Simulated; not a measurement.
**Be2I3: one candidate of a structure search**

The task: take a trial cell of Be2I3 to zero force and stress.

Computed with an electronic-structure code (DFT PBE, scalar-relativistic, plane waves, PAW, unless a step's input says otherwise).

## 1. The system as given

Symmetry: P6/mmm, No. 191, hexagonal system. Conventional cell: a = 5.798 Å, b = 5.798 Å, c = 4.943 Å, α = 90.00°, β = 90.00°, γ = 120.00°. Be (site symmetry 6mm) is surrounded by 1 Be at 1.75 Å. Around I (site symmetry mmm) lie 4 I at 2.90 Å and 4 Be at 3.31 Å.

Coordinates:

```
CELL_PARAMETERS angstrom
5.79820 0.00000 0.00000
-2.89910 5.02139 0.00000
0.00000 0.00000 4.94332
ATOMIC_POSITIONS crystal
Be 0.00000 0.00000 0.67714
Be 0.00000 0.00000 0.32286
I 0.50000 0.00000 0.00000
I 0.00000 0.50000 0.00000
I 0.50000 0.50000 0.00000
```

The cell is invented: random cell by space group and Wyckoff sites (P6/mmm, No. 191). The dimensions are guesses.

## 2. The guess as it stands, on a coarse mesh

Input file input.yaml:

```yaml
crystal:
  lattice:
    - [5.79820427, 0.0, 0.0]
    - [-2.89910213, 5.02139219, 0.0]
    - [0.0, 0.0, 4.94332277]
  atoms:
    - { symbol: Be, position: [0.0, 0.0, 0.67714056] }
    - { symbol: Be, position: [0.0, 0.0, 0.32285944] }
    - { symbol: I, position: [0.5, 0.0, 0.0] }
    - { symbol: I, position: [0.0, 0.5, 0.0] }
    - { symbol: I, position: [0.5, 0.5, 0.0] }
basis:
  ecutwfc: 420
kpoints:
  mp_grid: { grid: [6, 6, 4] }
hamiltonian:
  xc: pbe
scf:
  occupations: { method: gaussian, width: 0.1 }
  lower_state_search: "off"
output:
  forces: true
  stress: true
  eigenvalues: true
```

Command:

```bash
dft run input.yaml --threads 1 --pin off --max-ram 2048MiB --backend cpu --events-out ev --progress --plain --runs-dir out
```

The log of the run, shortened:

```text
Warning: RAYON_NUM_THREADS=1 ignored (pool sized by the plan → 1); use --threads N
[...]
Pseudopotentials: kind: paw
Pseudopotential: Be, paw, valence charge 2, recommended cutoff 420 eV (normal), Be.paw
Pseudopotential: I, paw, valence charge 17, recommended cutoff 420 eV (normal), I.paw
Functional definition: PBE
[...]
Crystal: 5 atoms, lattice volume = 143.925 Å³
Basis set: ecut = 420 eV, 2837 PW (Γ), exchange–correlation on 80×80×72 points (8 copies of the dense FFT grid, shifted against one another)
Bands: 33, of which v1, the nominal top of the filled ones, is band 28 counted from 1 (27 counted from 0)
Symmetry: 24 space group operations
Space group: P6/mmm (ITA 191), of the structure as read, at distance tolerance 5.2e-5 Å
[...]
SCF converged after 6 iterations
Free energy (F): -22716.780665 eV
[...]
E sigma→0 (E₀):  -22716.772822 eV
Entropy (-TS):   -0.015685 eV (-3.137 meV/atom)
Fermi energy:    7.403914 eV
[...]
--- Forces (eV/Å), atoms counted from 1 ---
  atom   1  Be     0.00000000     0.00000000     4.79056573
  atom   2  Be    -0.00000000     0.00000000    -4.79056573
  atom   3  I     -0.00000000     0.00000000    -0.00000000
  atom   4  I      0.00000000    -0.00000000     0.00000000
  atom   5  I      0.00000000     0.00000000    -0.00000000
[...]
--- Stress (GPa, compression-positive) ---
       17.336351      -0.000000      -0.000000
       -0.000000      17.336351      -0.000000
       -0.000000      -0.000000       2.198793
  P = ⅓ Tr σ = 12.2905 GPa (122.905 kbar)
--- Band table (eV; the first three rows and the last of 21) ---
[...]
```

Run time: 6.5 s. Hardware: 1 thread of Arm Neoverse V1, shared host; peak memory 0.39 GiB.

Read-out: pressure 12.3 GPa, largest force 4.79 eV/Å, gap on this mesh none (metal). A cheap, loose relaxation comes first.

(Continued in part 2 of 3.)
